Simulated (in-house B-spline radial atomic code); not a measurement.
# Mc⁴⁸⁺: excited configurations in jj coupling

Wanted: excitation energies of Mc⁴⁸⁺ as differences of total energies (ΔSCF).

Program: in-house B-spline radial atomic code version 1. Level of theory: Dirac-Hartree-Fock, average of configuration, Fermi nucleus, basis-set limit. These are calculated values, not measurements, unless marked.

### Step 1. The atom as given

| Item | Value |
| --- | --- |
| element | moscovium (Z = 115) |
| charge | +48 |
| electrons | 67 |
| configuration | 1s2 2s2 2p6 3s2 3p6 3d10 4s2 4p6 4d10 4f14 5s2 5p-2 5p+3 |
| Hamiltonian | Dirac-Coulomb |
| nucleus | Fermi, rms radius 6.104 fm |

In configurations, a minus sign after the shell means j = l − 1/2 and a plus sign j = l + 1/2; the count of electrons follows.

The configuration is taken from the isoelectronic series, and need not be the lowest at this charge.

The run's settings:

```ini
Z = 115
electrons = 67.0
configuration = 1s2 2s2 2p6 3s2 3p6 3d10 4s2 4p6 4d10 4f14 5s2 5p-2 5p+3
hamiltonian = dirac
method = hf
spin_polarised = False
nucleus = fermi
rms_radius = 6.103572572549927
mass_number = 290
atomic_mass = 290.196235
speed_of_light = 137.035999084
```

The reference is known from an earlier run: -49664.731733 hartree in all. Up to eight levels, counted from the top:

| orbital | occupation | energy (eV) | <r> (bohr) |
| --- | --- | --- | --- |
| 4p3/2 | 4 | -4026.96 | 0.2535 |
| 4d3/2 | 4 | -3622.34 | 0.2439 |
| 4d5/2 | 6 | -3474.39 | 0.2546 |
| 4f5/2 | 6 | -2955.33 | 0.2321 |
| 4f7/2 | 8 | -2910.92 | 0.2371 |
| 5s1/2 | 2 | -2552.92 | 0.4057 |
| 5p1/2 | 2 | -2424.37 | 0.4071 |
| 5p3/2 | 3 | -2101.47 | 0.4683 |

### Step 2. Run with 1s2 2s2 2p6 3s2 3p6 3d10 4s2 4p6 4d10 4f14 5s2 5p-1 5p+3 8d-1

The settings differ from step 1 so:

```diff
@@ -2,3 +2,3 @@
 electrons = 67.0
-configuration = 1s2 2s2 2p6 3s2 3p6 3d10 4s2 4p6 4d10 4f14 5s2 5p-2 5p+3
+configuration = 1s2 2s2 2p6 3s2 3p6 3d10 4s2 4p6 4d10 4f14 5s2 5p-1 5p+3 8d-1
 hamiltonian = dirac
```

Main fields of the result record, rounded:

```text
status: converged
iterations: 9
energy [hartree]: {"total": -49598.8978862, "kinetic": 73591.729384, "nuclear": -134957.777202, "coulomb": 12396.5488663, "exact_exchange": -629.398934666}
breit [hartree]: {"gaunt": 97.52716, "retardation": -9.691202, "frequency_dependence": -2.867466}
qed [hartree]: {"uehling": -38.00164, "wichmann_kroll": 2.431255}
recoil [hartree]: 0.04395727
orbitals [hartree, bohr; first row names the columns]:
  - ["name", "occ", "eps", "<r>"]
  - ["1s1/2", 2.0, -7679.4038, 0.0093171]
  - ["2s1/2", 2.0, -1646.7452, 0.038152]
  - ["2p1/2", 2.0, -1608.0077, 0.029327]
  - ["2p3/2", 4.0, -1142.7135, 0.043242]
  - ["3s1/2", 2.0, -498.75699, 0.10145]
  - ["3p1/2", 2.0, -479.59299, 0.093497]
  - ["3p3/2", 4.0, -365.28526, 0.11802]
  - ["3d3/2", 4.0, -335.30898, 0.10053]
  - ["3d5/2", 6.0, -316.53208, 0.10709]
  - ["4s1/2", 2.0, -193.07915, 0.21626]
  - ["4p1/2", 2.0, -183.49331, 0.21156]
  - ["4p3/2", 4.0, -149.56877, 0.2532]
  - ["4d3/2", 4.0, -134.6941, 0.24344]
  - ["4d5/2", 6.0, -129.26552, 0.25422]
  - ["4f5/2", 6.0, -110.2128, 0.23164]
  - ["4f7/2", 8.0, -108.58709, 0.23661]
  - ["5s1/2", 2.0, -94.920373, 0.40445]
  - ["5p1/2", 1.0, -90.445562, 0.40529]
  - ["5p3/2", 3.0, -78.345353, 0.46625]
  - ["8d3/2", 1.0, -23.225529, 1.5286]
sum_r [bohr^k]: {"-1": 1174.726, "1": 14.02494, "2": 6.242964}
energy_minus_base [hartree]: 65.8338464
```

Run time: 0.82 s. Hardware: 1 thread, shared host.

energy_minus_base is the energy less that of the reference run.

### Step 3. 1s2 2s2 2p6 3s2 3p6 3d10 4s2 4p6 4d-4 4d+5 4f14 5s2 5p-2 5p+3 6g+1

The settings differ from step 2 so:

```diff
@@ -2,3 +2,3 @@
 electrons = 67.0
-configuration = 1s2 2s2 2p6 3s2 3p6 3d10 4s2 4p6 4d10 4f14 5s2 5p-1 5p+3 8d-1
+configuration = 1s2 2s2 2p6 3s2 3p6 3d10 4s2 4p6 4d-4 4d+5 4f14 5s2 5p-2 5p+3 6g+1
 hamiltonian = dirac
```

Results of the run:

```text
status: converged
iterations: 9
energy [hartree]: {"total": -49572.9441025, "kinetic": 73617.1032717, "nuclear": -134940.555443, "coulomb": 12376.2457088, "exact_exchange": -625.737640166}
breit [hartree]: {"gaunt": 97.57395, "retardation": -9.684365, "frequency_dependence": -2.856605}
qed [hartree]: {"uehling": -38.03086, "wichmann_kroll": 2.433433}
recoil [hartree]: 0.04383625
orbitals [hartree, bohr; first row names the columns]:
  - ["name", "occ", "eps", "<r>"]
  - ["1s1/2", 2.0, -7679.823, 0.0093174]
  - ["2s1/2", 2.0, -1647.4351, 0.038152]
  - ["2p1/2", 2.0, -1608.7429, 0.029327]
  - ["2p3/2", 4.0, -1143.3799, 0.04324]
  - ["3s1/2", 2.0, -499.28003, 0.10143]
  - ["3p1/2", 2.0, -480.1996, 0.093457]
  - ["3p3/2", 4.0, -365.74932, 0.11797]
  - ["3d3/2", 4.0, -335.87644, 0.10048]
  - ["3d5/2", 6.0, -316.99793, 0.10715]
  - ["4s1/2", 2.0, -193.20065, 0.21599]
  - ["4p1/2", 2.0, -183.76998, 0.21102]
  - ["4p3/2", 4.0, -149.48455, 0.25285]
  - ["4d3/2", 4.0, -134.83724, 0.243]
  - ["4d5/2", 5.0, -129.34075, 0.25354]
  - ["4f5/2", 6.0, -110.38439, 0.23094]
  - ["4f7/2", 8.0, -108.63932, 0.23579]
  - ["5s1/2", 2.0, -94.879857, 0.40358]
  - ["5p1/2", 2.0, -90.161264, 0.40471]
  - ["5p3/2", 3.0, -78.100267, 0.46531]
  - ["6g9/2", 1.0, -35.72846, 0.81425]
sum_r [bohr^k]: {"-1": 1174.577, "1": 13.43683, "2": 4.477398}
energy_minus_base [hartree]: 91.78763
```

Run time: 0.84 s. Hardware: 1 thread, shared host.

### Step 4. 1s2 2s2 2p6 3s2 3p6 3d10 4s2 4p6 4d-4 4d+5 4f14 5s2 5p-2 5p+3 6d+1

The settings differ from step 3 so:

```diff
@@ -2,3 +2,3 @@
 electrons = 67.0
-configuration = 1s2 2s2 2p6 3s2 3p6 3d10 4s2 4p6 4d-4 4d+5 4f14 5s2 5p-2 5p+3 6g+1
+configuration = 1s2 2s2 2p6 3s2 3p6 3d10 4s2 4p6 4d-4 4d+5 4f14 5s2 5p-2 5p+3 6d+1
 hamiltonian = dirac
```

Results of the run:

```text
status: converged
iterations: 9
energy [hartree]: {"total": -49581.3218516, "kinetic": 73625.9443773, "nuclear": -134962.1575, "coulomb": 12380.6816621, "exact_exchange": -625.79039112}
breit [hartree]: {"gaunt": 97.6033, "retardation": -9.689552, "frequency_dependence": -2.857118}
qed [hartree]: {"uehling": -38.03031, "wichmann_kroll": 2.433398}
recoil [hartree]: 0.04383785
orbitals [hartree, bohr; first row names the columns]:
  - ["name", "occ", "eps", "<r>"]
  - ["1s1/2", 2.0, -7679.6309, 0.0093174]
  - ["2s1/2", 2.0, -1647.2592, 0.038152]
  - ["2p1/2", 2.0, -1608.5561, 0.029327]
  - ["2p3/2", 4.0, -1143.2148, 0.043241]
  - ["3s1/2", 2.0, -499.18054, 0.10144]
  - ["3p1/2", 2.0, -480.08985, 0.093465]
  - ["3p3/2", 4.0, -365.66718, 0.11798]
  - ["3d3/2", 4.0, -335.77098, 0.1005]
  - ["3d5/2", 6.0, -316.9078, 0.10716]
  - ["4s1/2", 2.0, -193.1772, 0.216]
  - ["4p1/2", 2.0, -183.74333, 0.21104]
  - ["4p3/2", 4.0, -149.46321, 0.25287]
  - ["4d3/2", 4.0, -134.81556, 0.24303]
  - ["4d5/2", 5.0, -129.32026, 0.25353]
  - ["4f5/2", 6.0, -110.36345, 0.23099]
  - ["4f7/2", 8.0, -108.6045, 0.23581]
  - ["5s1/2", 2.0, -94.865502, 0.40353]
  - ["5p1/2", 2.0, -90.140877, 0.40467]
  - ["5p3/2", 3.0, -78.0819, 0.46522]
  - ["6d5/2", 1.0, -44.106534, 0.78351]
sum_r [bohr^k]: {"-1": 1174.765, "1": 13.40652, "2": 4.411984}
energy_minus_base [hartree]: 83.4098809
```

It took 0.81 s on 1 thread, shared host.

Radial density 4πr²n(r) and radial functions P(r) = rR(r):

| r (bohr) | 4πr²n | 4d5/2 | 5p3/2 | 6d5/2 |
| --- | --- | --- | --- | --- |
| 0.00111 | 97.10 | 0.0001 | 0.0111 | 0.0001 |
| 0.00167 | 135.6 | 0.0004 | 0.0225 | 0.0002 |
| 0.00252 | 176.8 | 0.0013 | 0.0452 | 0.0006 |
| 0.00380 | 208.6 | 0.0042 | 0.0881 | 0.0018 |
| 0.00574 | 215.7 | 0.0127 | 0.1654 | 0.0056 |
| 0.00866 | 195.0 | 0.0371 | 0.2905 | 0.0165 |
| 0.0131 | 177.5 | 0.1038 | 0.4608 | 0.0459 |
| 0.0197 | 204.4 | 0.2630 | 0.6074 | 0.1159 |
| 0.0297 | 233.3 | 0.5907 | 0.5559 | 0.2577 |
| 0.0449 | 197.8 | 1.0906 | 0.0792 | 0.4641 |
| 0.0677 | 213.0 | 1.4237 | -0.6587 | 0.5621 |
| 0.102 | 220.2 | 0.8180 | -0.6797 | 0.1973 |
| 0.154 | 160.1 | -0.9787 | 0.5972 | -0.5742 |
| 0.232 | 164.4 | -2.2443 | 0.9951 | -0.4925 |
| 0.351 | 67.91 | -1.4810 | -1.0117 | 0.8094 |
| 0.529 | 18.79 | -0.3232 | -1.6999 | 0.2482 |
| 0.798 | 2.879 | -0.0160 | -0.4511 | -1.4387 |
| 1.20 | 0.3370 | -0.0001 | -0.0184 | -0.5794 |
| 1.82 | 0.0004623 | 0.0000 | 0.0000 | -0.0215 |
| 2.74 | 4.427e-09 | 0.0000 | 0.0000 | -0.0001 |

On the record's full grid the radial density has clear maxima near r = 0.0047, 0.030, 0.083, 0.19 bohr.

### Step 5. Configuration 1s2 2s2 2p6 3s2 3p6 3d10 4s2 4p6 4d10 4f-5 4f+8 5s2 5p-2 5p+3 9p+1

The settings differ from step 4 so:

```diff
@@ -2,3 +2,3 @@
 electrons = 67.0
-configuration = 1s2 2s2 2p6 3s2 3p6 3d10 4s2 4p6 4d-4 4d+5 4f14 5s2 5p-2 5p+3 6d+1
+configuration = 1s2 2s2 2p6 3s2 3p6 3d10 4s2 4p6 4d10 4f-5 4f+8 5s2 5p-2 5p+3 9p+1
 hamiltonian = dirac
```

Results of the run:

```text
status: converged
iterations: 9
energy [hartree]: {"total": -49575.1150205, "kinetic": 73621.1545297, "nuclear": -134888.399091, "coulomb": 12318.4445246, "exact_exchange": -626.314984084}
breit [hartree]: {"gaunt": 97.66759, "retardation": -9.70566, "frequency_dependence": -2.862955}
qed [hartree]: {"uehling": -38.03013, "wichmann_kroll": 2.433395}
recoil [hartree]: 0.04384287
orbitals [hartree, bohr; first row names the columns]:
  - ["name", "occ", "eps", "<r>"]
  - ["1s1/2", 2.0, -7680.2764, 0.0093174]
  - ["2s1/2", 2.0, -1648.0287, 0.038155]
  - ["2p1/2", 2.0, -1609.2601, 0.029329]
  - ["2p3/2", 4.0, -1144.046, 0.043247]
  - ["3s1/2", 2.0, -500.26363, 0.10145]
  - ["3p1/2", 2.0, -481.09749, 0.093472]
  - ["3p3/2", 4.0, -366.78439, 0.11799]
  - ["3d3/2", 4.0, -336.71307, 0.10048]
  - ["3d5/2", 6.0, -318.06108, 0.10707]
  - ["4s1/2", 2.0, -194.22998, 0.2159]
  - ["4p1/2", 2.0, -184.65162, 0.21092]
  - ["4p3/2", 4.0, -150.56305, 0.25259]
  - ["4d3/2", 4.0, -135.58827, 0.24287]
  - ["4d5/2", 6.0, -130.26271, 0.25336]
  - ["4f5/2", 5.0, -111.31088, 0.23059]
  - ["4f7/2", 8.0, -109.72107, 0.2354]
  - ["5s1/2", 2.0, -95.642827, 0.40304]
  - ["5p1/2", 2.0, -90.89919, 0.40421]
  - ["5p3/2", 3.0, -78.821999, 0.46449]
  - ["9p3/2", 1.0, -18.774614, 1.9431]
sum_r [bohr^k]: {"-1": 1174.124, "1": 14.57558, "2": 7.932472}
energy_minus_base [hartree]: 89.6167121
```

It took 0.85 s on 1 thread, shared host.

### Step 6. Run with 1s2 2s2 2p6 3s2 3p6 3d10 4s2 4p6 4d10 4f-5 4f+8 5s2 5p-2 5p+3 8s1

The settings differ from step 5 so:

```diff
@@ -2,3 +2,3 @@
 electrons = 67.0
-configuration = 1s2 2s2 2p6 3s2 3p6 3d10 4s2 4p6 4d10 4f-5 4f+8 5s2 5p-2 5p+3 9p+1
+configuration = 1s2 2s2 2p6 3s2 3p6 3d10 4s2 4p6 4d10 4f-5 4f+8 5s2 5p-2 5p+3 8s1
 hamiltonian = dirac
```

Results of the run:

```text
status: converged
iterations: 9
energy [hartree]: {"total": -49583.5970237, "kinetic": 73636.4917897, "nuclear": -134929.005941, "coulomb": 12335.3152085, "exact_exchange": -626.398080417}
breit [hartree]: {"gaunt": 97.67754, "retardation": -9.706368, "frequency_dependence": -2.860662}
qed [hartree]: {"uehling": -38.04062, "wichmann_kroll": 2.433986}
recoil [hartree]: 0.0438563
orbitals [hartree, bohr; first row names the columns]:
  - ["name", "occ", "eps", "<r>"]
  - ["1s1/2", 2.0, -7679.9895, 0.0093174]
  - ["2s1/2", 2.0, -1647.7617, 0.038155]
  - ["2p1/2", 2.0, -1608.9866, 0.029329]
  - ["2p3/2", 4.0, -1143.775, 0.043248]
  - ["3s1/2", 2.0, -500.00545, 0.10145]
  - ["3p1/2", 2.0, -480.83472, 0.093473]
  - ["3p3/2", 4.0, -366.52259, 0.118]
  - ["3d3/2", 4.0, -336.45086, 0.10049]
  - ["3d5/2", 6.0, -317.79902, 0.10707]
  - ["4s1/2", 2.0, -193.98273, 0.2159]
  - ["4p1/2", 2.0, -184.4004, 0.21093]
  - ["4p3/2", 4.0, -150.31395, 0.25261]
  - ["4d3/2", 4.0, -135.33932, 0.24289]
  - ["4d5/2", 6.0, -130.01417, 0.25338]
  - ["4f5/2", 5.0, -111.06052, 0.23061]
  - ["4f7/2", 8.0, -109.47082, 0.23542]
  - ["5s1/2", 2.0, -95.414449, 0.40306]
  - ["5p1/2", 2.0, -90.667037, 0.40428]
  - ["5p3/2", 3.0, -78.594216, 0.46463]
  - ["8s1/2", 1.0, -27.256912, 1.3538]
sum_r [bohr^k]: {"-1": 1174.477, "1": 13.98758, "2": 5.767166}
energy_minus_base [hartree]: 81.1347088
```

It took 0.84 s on 1 thread, shared host.

### Step 7. 1s2 2s2 2p6 3s2 3p6 3d10 4s2 4p6 4d10 4f14 5s2 5p-1 5p+4

The settings differ from step 6 so:

```diff
@@ -2,3 +2,3 @@
 electrons = 67.0
-configuration = 1s2 2s2 2p6 3s2 3p6 3d10 4s2 4p6 4d10 4f-5 4f+8 5s2 5p-2 5p+3 8s1
+configuration = 1s2 2s2 2p6 3s2 3p6 3d10 4s2 4p6 4d10 4f14 5s2 5p-1 5p+4
 hamiltonian = dirac
```

Results of the run:

```text
status: converged
iterations: 9
energy [hartree]: {"total": -49652.9670118, "kinetic": 73648.7062522, "nuclear": -135162.810637, "coulomb": 12493.9918192, "exact_exchange": -632.854446471}
breit [hartree]: {"gaunt": 97.62743, "retardation": -9.710534, "frequency_dependence": -2.882769}
qed [hartree]: {"uehling": -37.99883, "wichmann_kroll": 2.431129}
recoil [hartree]: 0.04399612
orbitals [hartree, bohr; first row names the columns]:
  - ["name", "occ", "eps", "<r>"]
  - ["1s1/2", 2.0, -7677.6309, 0.0093172]
  - ["2s1/2", 2.0, -1645.09, 0.038153]
  - ["2p1/2", 2.0, -1606.3059, 0.029329]
  - ["2p3/2", 4.0, -1141.0867, 0.043243]
  - ["3s1/2", 2.0, -497.23713, 0.10146]
  - ["3p1/2", 2.0, -478.04699, 0.093508]
  - ["3p3/2", 4.0, -363.79482, 0.11803]
  - ["3d3/2", 4.0, -333.77181, 0.10055]
  - ["3d5/2", 6.0, -315.01432, 0.10711]
  - ["4s1/2", 2.0, -191.70683, 0.21633]
  - ["4p1/2", 2.0, -182.0897, 0.21166]
  - ["4p3/2", 4.0, -148.24818, 0.2531]
  - ["4d3/2", 4.0, -133.32066, 0.24369]
  - ["4d5/2", 6.0, -127.92004, 0.25451]
  - ["4f5/2", 6.0, -108.8285, 0.23197]
  - ["4f7/2", 8.0, -107.2147, 0.23696]
  - ["5s1/2", 2.0, -93.91589, 0.40577]
  - ["5p1/2", 1.0, -89.336944, 0.40658]
  - ["5p3/2", 4.0, -77.315635, 0.46827]
sum_r [bohr^k]: {"-1": 1176.509, "1": 12.98238, "2": 3.888869}
energy_minus_base [hartree]: 11.7647207
```

It took 0.68 s on 1 thread, shared host.

### Step 8. All configurations in order

| net move | configuration | energy above the reference (eV) | largest <r> (bohr) |
| --- | --- | --- | --- |
| 5p1/2 → 5p3/2 | 1s2 2s2 2p6 3s2 3p6 3d10 4s2 4p6 4d10 4f14 5s2 5p-1 5p+4 | 320.13 | 0.468 |
| 5p1/2 → 8d3/2 | 1s2 2s2 2p6 3s2 3p6 3d10 4s2 4p6 4d10 4f14 5s2 5p-1 5p+3 8d-1 | 1791.43 | 1.53 |
| 4f5/2 → 8s | 1s2 2s2 2p6 3s2 3p6 3d10 4s2 4p6 4d10 4f-5 4f+8 5s2 5p-2 5p+3 8s1 | 2207.79 | 1.35 |
| 4d5/2 → 6d5/2 | 1s2 2s2 2p6 3s2 3p6 3d10 4s2 4p6 4d-4 4d+5 4f14 5s2 5p-2 5p+3 6d+1 | 2269.70 | 0.784 |
| 4f5/2 → 9p3/2 | 1s2 2s2 2p6 3s2 3p6 3d10 4s2 4p6 4d10 4f-5 4f+8 5s2 5p-2 5p+3 9p+1 | 2438.59 | 1.94 |
| 4d5/2 → 6g9/2 | 1s2 2s2 2p6 3s2 3p6 3d10 4s2 4p6 4d-4 4d+5 4f14 5s2 5p-2 5p+3 6g+1 | 2497.67 | 0.814 |

**Reading.** At the bottom stands 5p1/2 → 5p3/2 (320.13 eV), at the top 4d5/2 → 6g9/2 (2497.67 eV). 4 of them lie more than 2 % above the ionisation threshold that Koopmans' theorem gives (2101.47 eV), where such states can decay by emitting an electron. Two partly filled shells share a symmetry and can mix in the average, which may lower the energy, for: 4d5/2 → 6d5/2; 4f5/2 → 9p3/2. These are averages over configurations, without correlation, not spectroscopic levels.
